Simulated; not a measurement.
The system is TiSe.

```
CELL_PARAMETERS angstrom
3.55900 0.00000 0.00000
-1.77950 3.08218 0.00000
0.00000 0.00000 6.22000
ATOMIC_POSITIONS crystal
Se 0.66667 0.33333 0.75000
Se 0.33333 0.66667 0.25000
Ti 0.00000 0.00000 0.50000
Ti 0.00000 0.00000 0.00000
```

| Property | Result |
| --- | --- |
| Program | unnamed code |
| Task | single point |
| Functional | PBEsol |
| Potentials or basis | built-in PAW |
| Cutoff | 420 eV (not typed: the program's choice for these potentials) |
| k mesh | 9 × 9 × 5 |
| Occupations | fermi-dirac, width 0.05 eV |
| Spin | no spin polarisation |

On this cell: pressure -0.6 GPa; largest force under 0.003 eV/Å; band gap on the k mesh none (metal or under the smearing width).

The same run follows on a disturbed copy (atoms moved at random, drawn with an rms of 0.05 Å):

```xyz
4
Lattice="3.5590 0.0000 0.0000 -1.7795 3.0822 0.0000 0.0000 0.0000 6.2200" Properties=species:S:1:pos:R:3 pbc="T T T"
Se    1.7339    1.0438    4.6463
Se    0.0132    2.0339    1.5431
Ti    0.0049   -0.0145    3.1325
Ti   -0.0560    0.0188   -0.0079
```

**Question.** What changes?

**Answer.** The energy (extrapolated to zero smearing) moves by +7.4 meV/atom; pressure -0.4 GPa; largest force 0.461 eV/Å; band gap on the k mesh none (metal or under the smearing width).

Forces in eV/Å, atoms in the order of the input:
```
Se   0.221 -0.150  0.210
Se  -0.306  0.184  0.113
Ti  -0.250  0.145 -0.359
Ti   0.335 -0.179  0.035
```

Stress tensor (GPa, compression positive):
```
-4.34  0.92  0.10
 0.92 -3.17 -0.06
 0.10 -0.06  6.20
```

Caveats: the PAW data sets come from PBE, with cores solved anew for the run's functional, which leaves a small shift of forces and pressure.

Of two timed runs behind this (PBEsol single point; inputs of 4 atoms), the shorter took 4.8 s of wall time and the longer 36 s, on one thread of Intel Xeon at 2.3 GHz. Launch command: `dft run input.yaml --threads 1 --pin off --max-ram 3584MiB --backend cpu --events-out ev --progress --plain --runs-dir out`. The hosts were shared, and the program was a development build.
